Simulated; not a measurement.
A first try at a ladder of methods at one geometry of C2H6SeSi, SMILES C=C[SiH2][SeH], using the program, Python API.

Input file `c2h6sesi.xyz`:
```text
10

C    -1.03280    0.86050   -0.73400
C    -0.87850   -0.37090   -0.41060
Si    0.42500   -0.83830    0.76560
Se    2.56710   -0.24970   -0.07630
H    -1.86950    1.15310   -1.46200
H    -0.47110    1.71730   -0.33160
H    -1.47390   -1.14480   -0.82880
H     0.45890   -2.27630    0.99150
H     0.24740   -0.12970    2.10050
H     2.11060    1.22760   -0.01140
```

Run as a notebook:

In [1]:
```python
import warnings

import dft as az
```

In [2]:
```python
warnings.simplefilter('ignore', az.DeckWarning)
```

In [3]:
```python
mol = az.Crystal.molecule_from_extxyz('c2h6sesi.xyz')
```

In [4]:
```python
calc = (
    mol.calculation()
    .basis(gaussian='def2-SVP')
    .kpoints(2, 2, 2)
)

methods = ['mp2', 'ccsd', 'ccsd_t']
reports = [calc.correlation(m).run(threads=1, backend='cpu').report for m in methods]
print(f'Hartree-Fock reference {reports[0]["reference_energy_ev"] / 27.211386246:.6f} Ha')
best = reports[-1]['free_energy_ev'] - reports[-1]['reference_energy_ev']
for method, each in zip(methods, reports):
    gained = each['free_energy_ev'] - each['reference_energy_ev']
    print(f'{method:8s} total {each["free_energy_ev"] / 27.211386246:.6f} Ha  correlation {gained:9.4f} eV  ({100 * gained / best:.1f} % of the last)')
```
```text
Traceback (most recent call last):
  File "<cell 4>", line 8, in <module>
    reports = [calc.correlation(m).run(threads=1, backend='cpu').report for m in methods]
               ~~~~~~~~~~~~~~~~~~~~~~~^^^^^^^^^^^^^^^^^^^^^^^^^^
  ...
dft.RefusalError: invalid value for `basis.gaussian`: such a run doesn't read kpoints; remove what it names
```

Why does it end like this?

The fault: a molecule in a Gaussian basis takes no k-points. The change:

```diff
--- before
+++ after
@@
 # %%
-calc = (
-    mol.calculation()
-    .basis(gaussian='def2-SVP')
-    .kpoints(2, 2, 2)
-)
+calc = mol.calculation().basis(gaussian='def2-SVP')
```

Run as a notebook:

(earlier cells as before)

```python
calc = mol.calculation().basis(gaussian='def2-SVP')

methods = ['mp2', 'ccsd', 'ccsd_t']
reports = [calc.correlation(m).run(threads=1, backend='cpu').report for m in methods]
print(f'Hartree-Fock reference {reports[0]["reference_energy_ev"] / 27.211386246:.6f} Ha')
best = reports[-1]['free_energy_ev'] - reports[-1]['reference_energy_ev']
for method, each in zip(methods, reports):
    gained = each['free_energy_ev'] - each['reference_energy_ev']
    print(f'{method:8s} total {each["free_energy_ev"] / 27.211386246:.6f} Ha  correlation {gained:9.4f} eV  ({100 * gained / best:.1f} % of the last)')
```

    Hartree-Fock reference -2767.547261 Ha
    mp2      total -2768.148991 Ha  correlation  -16.3739 eV  (89.9 % of the last)
    ccsd     total -2768.196062 Ha  correlation  -17.6548 eV  (97.0 % of the last)
    ccsd_t   total -2768.216341 Ha  correlation  -18.2066 eV  (100.0 % of the last)

Reading the output:
- Total energies depend on the basis set; only differences at equal settings carry meaning.
- The geometry is a force-field or estimated start, not a minimum of this method, and the basis set is short of its limit. A lower total doesn't mark the better method: functionals have no common bound, and MP2 and coupled cluster aren't variational.
- Inner cores stay frozen; a filled d shell under the valence of the heavier atoms is correlated with it.
- Hardware and time: 39 s on 1 thread of Arm Neoverse V1, on a shared host, peak memory 0.54 GiB.
